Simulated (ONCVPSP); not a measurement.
# Pseudopotential generation for Zn: ONCV, PBE

Aim: build the potential from the settings below, then test how well it stands in for the atom: other configurations, scattering, ghost states and the plane-wave cutoff that it needs.

The numbers are computed with ONCVPSP 4.0.1.1 (patched build) (PBE, scalar-relativistic, spin-unpolarised reference atom).

## 1. Settings

Typed settings, in words:

```json
{
 "element": "zinc (Zn, Z = 30)",
 "type": "optimised norm-conserving Vanderbilt (ONCV)",
 "frozen core": "[Ne]",
 "valence charge": "20",
 "reference configuration": "3s2 3p6 3d10 4s2",
 "partial waves": "3s+4s: rc 0.90 bohr, ncon 4, nbas 7, qcut 16.6 1/bohr, 3 projectors, debl 2.1 Ha; 3p: rc 0.75 bohr, ncon 3, nbas 7, qcut 11.7 1/bohr, 3 projectors, debl 3.8 Ha; 3d: rc 1.25 bohr, ncon 3, nbas 7, qcut 15 1/bohr, 2 projectors, debl 3.3 Ha",
 "local potential": "polynomial inside 0.60 bohr (lpopt 5, dvloc0 2 Ha)",
 "core correction": "polynomial model core, fcfact 0.65"
}
```

The nodes and maxima of the atom's own shells, from an earlier all-electron run, set the scale for the radii.

All-electron outer shells of the reference configuration (PBE, scalar-relativistic, ld1.x):

```
shell  level (eV)  outermost node (bohr)  outermost maximum (bohr)
   2p    -1004.03                      –                      0.15
   3s     -129.23                   0.28                      0.59
   3p      -83.40                   0.25                      0.59
   3d      -10.14                      –                      0.57
   4s       -5.98                   0.85                      2.09
   4p       -1.12                   0.92                      3.08
```

## 2. The generation run

Zn.dat reads:

```
# ATOM AND REFERENCE CONFIGURATION
# atsym  z   nc   nv     iexc    psfile
  Zn 30.00    3    4        4      upf
#
#   n    l    f
    1    0    2.00
    2    0    2.00
    2    1    6.00
    3    0    2.00
    3    1    6.00
    3    2   10.00
    4    0    2.00
#
# PSEUDOPOTENTIAL AND OPTIMIZATION
# lmax
    2
#
#   l,   rc,      ep,       ncon, nbas, qcut
    0    0.90    0.00    4    7   16.60
    1    0.75    0.00    3    7   11.70
    2    1.25    0.00    3    7   15.00
#
# LOCAL POTENTIAL
# lloc, lpopt,  rc(5),   dvloc0
    4    5    0.60    2.00
#
# VANDERBILT-KLEINMAN-BYLANDER PROJECTORs
# l, nproj, debl
    0    3    2.10
    1    3    3.80
    2    2    3.30
#
# MODEL CORE CHARGE
# icmod, fcfact, rcfact
    1    0.65    0.00
#
# LOG DERIVATIVE ANALYSIS
# epsh1, epsh2, depsh
   -6.00    5.00    0.04
#
# OUTPUT GRID
# rlmax, drl
    6.00    0.01
#
# TEST CONFIGURATIONS
# ncnf
    4
# nvcnf
#   n    l    f
    4
    3    0    2.00
    3    1    6.00
    3    2   10.00
    4    0    1.00
#
    4
    3    0    2.00
    3    1    6.00
    3    2   10.00
    4    0    0.00
#
    4
    3    0    2.00
    3    1    6.00
    3    2    9.00
    4    0    0.00
#
    4
    3    0    2.00
    3    1    6.00
    3    2    8.00
    4    0    0.00
#
```

Launch:

```sh
oncvpsp.x < Zn.dat > Zn.out
```

The output, Zn.out (without the consistency checks and plot data):

```text
ONCVPSP  (Optimized Norm-Conservinng Vanderbilt PSeudopotential)
scalar-relativistic version 4.0.1.1, modified

#   n    l    f        energy (Ha)
    1    0    2.00    -3.5006446E+02
    2    0    2.00    -4.2567923E+01
    2    1    6.00    -3.6897366E+01
    3    0    2.00    -4.7492011E+00
    3    1    6.00    -3.0649849E+00
    3    2   10.00    -3.7265387E-01
    4    0    2.00    -2.1971926E-01

Reference configufation results
  iterations    29
  all-electron total energy (Ha)   -1.79601874D+03

Begin loop to  construct optimized pseudo wave functions
and semi-local pseudopoentials for all angular momenta

   Wellstate for l =  0  n =  5
     eigenvalue =   1.8803
     asymptotic potential =   2.3803
     half-point radius =  2.6467

Calculating optimized projector #   1

 for l=   0

    Fraction of norm inside rc  0.821820
    Optimizing pswf for qcut=  16.62 a_B^-1,  ecut= 138.09 Ha
    Residual kinetic energy error=  1.93D-07 Ha

    Energy error per electron        Cutoff
         Ha          eV             Ha
         0.01000     0.27211       67.54
         0.00100     0.02721       85.65
         0.00010     0.00272      100.64
         0.00001     0.00027      114.21

Calculating optimized projector #   2

 for l=   0

    Fraction of norm inside rc  0.025310
    Optimizing pswf for qcut=  16.62 a_B^-1,  ecut= 138.09 Ha
    Residual kinetic energy error=  7.04D-09 Ha

    Energy error per electron        Cutoff
         Ha          eV             Ha
         0.01000     0.27211       44.98
         0.00100     0.02721       68.12
         0.00010     0.00272       86.91
         0.00001     0.00027      102.48

Calculating optimized projector #   3

 for l=   0

    Fraction of norm inside rc  0.030032
    Optimizing pswf for qcut=  16.62 a_B^-1,  ecut= 138.09 Ha
    Residual kinetic energy error=  1.03D-08 Ha

    Energy error per electron        Cutoff
         Ha          eV             Ha
         0.01000     0.27211       51.25
         0.00100     0.02721       72.81
         0.00010     0.00272       91.61
         0.00001     0.00027      106.76

   Wellstate for l =  1  n =  4
     eigenvalue =   0.7350
     asymptotic potential =   1.2350
     half-point radius =  2.0576

   Wellstate for l =  1  n =  5
     eigenvalue =   4.5350
     asymptotic potential =   5.0350
     half-point radius =  1.9306

Calculating optimized projector #   1

 for l=   1

    Fraction of norm inside rc  0.611944
    Optimizing pswf for qcut=  11.72 a_B^-1,  ecut=  68.68 Ha
    Residual kinetic energy error=  1.76D-04 Ha

    Energy error per electron        Cutoff
         Ha          eV             Ha
         0.01000     0.27211       37.74
         0.00100     0.02721       46.73
         0.00010     0.00272      126.80
         0.00001     0.00027      388.55

Calculating optimized projector #   2

 for l=   1

    Fraction of norm inside rc  0.054179
    Optimizing pswf for qcut=  11.72 a_B^-1,  ecut=  68.68 Ha
    Residual kinetic energy error=  3.56D-05 Ha

    Energy error per electron        Cutoff
         Ha          eV             Ha
         0.01000     0.27211       31.17
         0.00100     0.02721       41.33
         0.00010     0.00272       50.14
         0.00001     0.00027      125.11

Calculating optimized projector #   3

 for l=   1

    Fraction of norm inside rc  0.038114
    Optimizing pswf for qcut=  11.72 a_B^-1,  ecut=  68.68 Ha
    Residual kinetic energy error=  7.12D-05 Ha

    Energy error per electron        Cutoff
         Ha          eV             Ha
         0.01000     0.27211       33.70
         0.00100     0.02721       43.93
         0.00010     0.00272       54.59
         0.00001     0.00027      183.74

   Wellstate for l =  2  n =  5
     eigenvalue =   2.9273
     asymptotic potential =   3.4273
     half-point radius =  2.8660

Calculating optimized projector #   1

 for l=   2

    Fraction of norm inside rc  0.799496
    Optimizing pswf for qcut=  15.00 a_B^-1,  ecut= 112.49 Ha
    Residual kinetic energy error=  2.94D-07 Ha

    Energy error per electron        Cutoff
         Ha          eV             Ha
         0.01000     0.27211       64.31
         0.00100     0.02721       76.74
         0.00010     0.00272       86.95
         0.00001     0.00027       95.57

Calculating optimized projector #   2

 for l=   2

    Fraction of norm inside rc  0.084781
    Optimizing pswf for qcut=  15.00 a_B^-1,  ecut= 112.49 Ha
    Residual kinetic energy error=  5.04D-08 Ha

    Energy error per electron        Cutoff
         Ha          eV             Ha
         0.01000     0.27211       61.42
         0.00100     0.02721       75.84
         0.00010     0.00272       87.39
         0.00001     0.00027       96.64

Construct Vanderbilt / Kleinmman-Bylander projectors

B matrix Hermiticity error, ll=   0
   1   2    5.8786E-04
   1   3   -1.0083E-03
   2   3    7.9839E-05

  Orthonormal projector coefficients  4.4752E+01  5.6991E+00  3.6824E-01

B matrix Hermiticity error, ll=   1
   1   2    6.9289E-04
   1   3   -1.3569E-03
   2   3    2.4886E-04

  Orthonormal projector coefficients  2.6168E+01  1.2132E+01  2.5462E+00

B matrix Hermiticity error, ll=   2
   1   2   -3.8499E-04

  Orthonormal projector coefficients -6.4255E+00 -3.8246E+00

Model core correction analysis
  based on d2Exc/dn_idn_j

d2excae - all-electron derivatives

   -4.412861D-02   -4.089462D-02   -2.956971D-02   -1.355134D-03
   -4.093331D-02   -3.926520D-02   -2.883140D-02   -1.268478D-03
   -2.978841D-02   -2.904905D-02   -2.489410D-02   -1.030526D-03
   -1.605388D-03   -1.586370D-03   -1.419900D-03   -1.420251D-04

d2excps - pseudofunction derivatives with no core correction

   -4.398290D-02   -4.184764D-02   -3.260780D-02   -1.451863D-03
   -4.188620D-02   -4.034940D-02   -3.124560D-02   -1.413408D-03
   -3.282630D-02   -3.146313D-02   -2.605314D-02   -1.092289D-03
   -1.702025D-03   -1.731220D-03   -1.481614D-03   -1.469593D-04

rms 2nd derivative error    1.469262E-03

Polynomial model core charge

d2excps - pseudofunction derivatives with core correction

   -4.244216D-02   -3.987101D-02   -3.207663D-02   -1.345866D-03
   -3.990962D-02   -3.781352D-02   -3.056786D-02   -1.280554D-03
   -3.229510D-02   -3.078533D-02   -2.588635D-02   -1.051870D-03
   -1.596021D-03   -1.598354D-03   -1.441192D-03   -1.401604D-04

rms 2nd derivative error    1.290137E-03

Pseudoatom total energy -223.021932

Diagnostic tests using Vanderbilt-Kleinman-Bylander pseudopotentials
  1 or more projectors used as specified by nproj input data

   l    rcore       rmatch      e in        delta e   norm test  slope test

   0   0.9023388   0.9297357  -4.7492011  -0.0000214   1.0002550   1.0002778
   0   0.9023388   0.9297357  -0.2197193   0.0000138   1.0001406   1.0001115
   0   0.9023388   0.9297357   1.8802807   0.0001663   1.0006996   1.0006996

   1   0.7541022   0.7769984  -3.0649849   0.0000239   1.0002444   1.0003847
   1   0.7541022   0.7769984   0.7350151   0.0001537   1.0006091   1.0006091
   1   0.7541022   0.7769984   4.5350151   0.0001131   1.0008330   1.0008330

   2   1.2538875   1.2919582  -0.3726539  -0.0000079   1.0001363   1.0001467
   2   1.2538875   1.2919582   2.9273461   0.0000691   1.0002669   1.0002669

 Testing for bound ghosts
   n   l    E NL Schr. Eq   E Basis Diag.   E Cutoff

   1   0       -4.749223       -4.749100    322.85
   2   0       -0.219706        0.361812    322.85

   2   1       -3.064961       -3.059476    531.19

   3   2       -0.372662       -0.369400    164.35

 Testing for highly-localized positive-energy ghosts
       l    <radius>/rc     E Basis Diag.   E Cutoff

       0        0.646279       41.007493    322.85  WARNING - GHOST(+)

Test configuration 0

   n   l     f        eae           eps        diff
   1   0  2.0000 -350.06445616
   2   0  2.0000  -42.56792348
   2   1  6.0000  -36.89736575
   3   0  2.0000   -4.74920109   -4.74922252   -2.14D-05
   3   1  6.0000   -3.06498485   -3.06496093    2.39D-05
   3   2 10.0000   -0.37265387   -0.37266173   -7.86D-06
   4   0  2.0000   -0.21971926   -0.21970551    1.38D-05

    Total energies and differences
      AE_ref= -1.79601874D+03  AE_tst= -1.79601874D+03  dif=  0.00D+00
      PS_ref= -2.23021932D+02  PS_tst= -2.23021932D+02  dif=  1.05D-12
      PSP excitation error= -1.05D-12

Test configuration 1

   n   l     f        eae           eps        diff
   1   0  2.0000 -350.42135238
   2   0  2.0000  -42.91734076
   2   1  6.0000  -37.24740084
   3   0  2.0000   -5.10449800   -5.10429015    2.08D-04
   3   1  6.0000   -3.42081080   -3.42051711    2.94D-04
   3   2 10.0000   -0.72618666   -0.72643690   -2.50D-04
   4   0  1.0000   -0.51441851   -0.51430574    1.13D-04

    Total energies and differences
      AE_ref= -1.79601874D+03  AE_tst= -1.79565534D+03  dif=  3.63D-01
      PS_ref= -2.23021932D+02  PS_tst= -2.22658548D+02  dif=  3.63D-01
      PSP excitation error=  1.73D-05

Test configuration 2

   n   l     f        eae           eps        diff
   1   0  2.0000 -350.83756540
   2   0  2.0000  -43.32207430
   2   1  6.0000  -37.65307431
   3   0  2.0000   -5.51656336   -5.51609479    4.69D-04
   3   1  6.0000   -3.83325218   -3.83263436    6.18D-04
   3   2 10.0000   -1.13393886   -1.13456974   -6.31D-04

    Total energies and differences
      AE_ref= -1.79601874D+03  AE_tst= -1.79497759D+03  dif=  1.04D+00
      PS_ref= -2.23021932D+02  PS_tst= -2.21980928D+02  dif=  1.04D+00
      PSP excitation error=  1.50D-04

Test configuration 3

   n   l     f        eae           eps        diff
   1   0  2.0000 -351.62881192
   2   0  2.0000  -44.13272502
   2   1  6.0000  -38.46184034
   3   0  2.0000   -6.28704514   -6.28741933   -3.74D-04
   3   1  6.0000   -4.59603184   -4.59637145   -3.40D-04
   3   2  9.0000   -1.86385530   -1.86275216    1.10D-03

    Total energies and differences
      AE_ref= -1.79601874D+03  AE_tst= -1.79348800D+03  dif=  2.53D+00
      PS_ref= -2.23021932D+02  PS_tst= -2.20491177D+02  dif=  2.53D+00
      PSP excitation error= -1.36D-05

Test configuration 4

   n   l     f        eae           eps        diff
   1   0  2.0000 -352.54641119
   2   0  2.0000  -45.07578734
   2   1  6.0000  -39.40284490
   3   0  2.0000   -7.15814426   -7.15749248    6.52D-04
   3   1  6.0000   -5.45753947   -5.45707892    4.61D-04
   3   2  8.0000   -2.69551654   -2.68807694    7.44D-03

    Total energies and differences
      AE_ref= -1.79601874D+03  AE_tst= -1.79121638D+03  dif=  4.80D+00
      PS_ref= -2.23021932D+02  PS_tst= -2.18223125D+02  dif=  4.80D+00
      PSP excitation error=  3.56D-03
```

Wall time 6.7 s (1 thread of Neoverse-N1, shared host).

Partial waves on a coarse radial grid (AE all-electron, PS pseudo):

```
r (bohr)   3d AE   3d PS    3s AE   3s PS
   0.062  0.0409  0.0060   0.0461  0.0487
   0.125  0.1944  0.0460  -0.6446  0.1332
   0.188  0.4042  0.1428  -0.6464  0.2744
   0.250  0.6063  0.2970  -0.2263  0.4687
   0.312  0.7736  0.4938   0.2963  0.6972
   0.375  0.8987  0.7074   0.7571  0.9301
   0.438  0.9798  0.9011   1.0836  1.1282
   0.500  1.0224  1.0451   1.2707  1.2636
   0.562  1.0360  1.1292   1.3479  1.3299
   0.625  1.0276  1.1535   1.3431  1.3300
   0.688  1.0036  1.1280   1.2823  1.2761
   0.750  0.9700  1.0719   1.1899  1.1878
   0.812  0.9303  1.0019   1.0809  1.0804
   0.875  0.8865  0.9294   0.9644  0.9641
   0.938  0.8411  0.8629   0.8495  0.8493
   1.000  0.7963  0.8055   0.7425  0.7423
   1.062  0.7522  0.7552   0.6440  0.6438
   1.125  0.7088  0.7093   0.5537  0.5536
   1.188  0.6671  0.6670   0.4736  0.4735
   1.250  0.6279  0.6278   0.4043  0.4042
   1.312  0.5908  0.5907   0.3439  0.3438
   1.375  0.5551  0.5551   0.2909  0.2908
   1.438  0.5215  0.5215   0.2454  0.2453
   1.500  0.4904  0.4904   0.2071  0.2070
   1.562  0.4612  0.4612   0.1745  0.1744
   1.625  0.4334  0.4333   0.1463  0.1463
```

Densities times 4π (e/bohr³); a dash where the program caps the true core:

```
r (bohr)  pseudo valence  true core  model core
   0.062           3.699          –       959.5
   0.188           27.55        964       620.5
   0.312           68.26      138.4         137
   0.438           93.04      13.76       13.76
   0.562           81.71      1.312       1.312
   0.688           52.88     0.1178      0.1178
   0.812           29.19    0.01096     0.01096
   0.938           15.42   0.000989    0.000989
   1.062           8.524  9.408e-05   9.408e-05
   1.188           4.924  8.831e-06   8.831e-06
   1.312           3.017  8.643e-07   8.643e-07
   1.438           1.933      1e-07       1e-07
   1.562           1.312          0           0
```

## 3. Transferability, from the output's test configurations

Energies count from the reference configuration 3s2 3p6 3d10 4s2; the error is all-electron less pseudo.

| valence configuration | charge | ΔE all-electron (eV) | error AE − PS (meV) |
| --- | --- | --- | --- |
| 3s2 3p6 3d10 4s1 | +1 | 9.889 | +0.5 |
| 3s2 3p6 3d10 4s0 | +2 | 28.331 | +4.1 |
| 3s2 3p6 3d9 4s0 | +3 | 68.865 | -0.4 |
| 3s2 3p6 3d8 4s0 | +4 | 130.679 | +97 |

## 4. Does it scatter like the atom?

Taken from the files of the generation run. The phase is arctan(r·R′/R) of the radial function R, unwrapped, with energies in Ha. A pole is an energy at which the radial function vanishes at the test radius. The pseudo phase is shifted by a multiple of π to meet the all-electron one at the reference energy. Levels narrower than the energy grid can be missing from the poles. The last column is the largest difference on the grid between −0.5 and +0.5 Ha.

| channel | radius (bohr) | reference (Ha) | poles AE | poles PS | window around the reference with phases within 0.05 rad (Ha) | largest difference near zero (rad) |
| --- | --- | --- | --- | --- | --- | --- |
| s | 0.91 | -0.22 | -1.68 | -1.68 | the whole range | 0.000 |
| p | 0.76 | -3.06 | 3.99 | 3.99 | the whole range | 0.000 |
| d | 1.27 | -0.37 | 0.43 | 0.43 | the whole range | 0.000 |

Phases (rad) along the scan:

```
E (Ha)    p AE    p PS    d AE    d PS
 -5.96  -0.277  -0.277   1.278   1.278
 -5.40  -0.491  -0.491   1.258   1.258
 -4.84  -0.680  -0.679   1.233   1.233
 -4.28  -0.837  -0.837   1.202   1.202
 -3.72  -0.966  -0.966   1.161   1.161
 -3.16  -1.069  -1.069   1.103   1.103
 -2.60  -1.153  -1.153   1.013   1.013
 -2.04  -1.222  -1.222   0.853   0.853
 -1.48  -1.280  -1.280   0.493   0.492
 -0.92  -1.328  -1.328  -0.376  -0.377
 -0.36  -1.370  -1.370  -1.163  -1.163
  0.20  -1.406  -1.406  -1.489  -1.489
  0.76  -1.438  -1.438  -1.662  -1.662
  1.32  -1.466  -1.466  -1.791  -1.791
  1.88  -1.491  -1.491  -1.921  -1.921
  2.44  -1.515  -1.515  -2.085  -2.085
  3.00  -1.536  -1.536  -2.337  -2.336
  3.56  -1.556  -1.556  -2.765  -2.764
  4.12  -1.575  -1.575  -3.366  -3.365
  4.68  -1.593  -1.593  -3.857  -3.857
```

## 5. Plane-wave cutoff and ghosts

From the same output: the cutoffs (Ha) at which the residual kinetic energy of the hardest occupied pseudo-wave falls to 1 and 0.1 mHa per electron are 86 Ha and 127 Ha.

The program's own ghost test: no bound ghost flagged; GHOST(+) flagged for s at 1115.9 eV.

Cutoff (Ha) at which the first wave of each channel reaches a given error (Ha per electron):

```
  error      s      p     d
1.0e-02   67.5   37.7  64.3
3.2e-03   76.8   42.3  70.8
1.0e-03   85.6   46.7  76.7
3.2e-04   93.6   52.1  82.1
1.0e-04  100.6  126.8  87.0
3.2e-05  107.9  280.8  91.5
1.0e-05  114.2  388.5  95.6
```

## 6. Summary of results

```
                                                quantity                         value
  cutoffs for 1 and 0.1 mHa per electron, occupied waves              86 Ha and 127 Ha
                                            bound ghosts                    none found
                                          GHOST(+) flags                  s at 1116 eV
                            largest test error (AE − PS)  +97 meV, for 3s2 3p6 3d8 4s0
largest phase difference near zero energy, channels read                     0.000 rad
 rms error of d²Exc/dn², without and with the model core             1.47 and 1.29 mHa
```

By total energies transferability is fair: the largest error is 97 meV on 130.7 eV, for 3s2 3p6 3d8 4s0. That test lies far up in energy; among those under 40 eV, nearer to bonding, the largest error is 4.1 meV. It counts as very hard, with 86 Ha needed at the looser tolerance. No bound ghost shows below the valence levels. Near zero energy the phases of the channels with partial waves agree within 0.001 rad. The program also flags highly localised states, GHOST(+) (s). All of this concerns the isolated atom, not yet a solid.
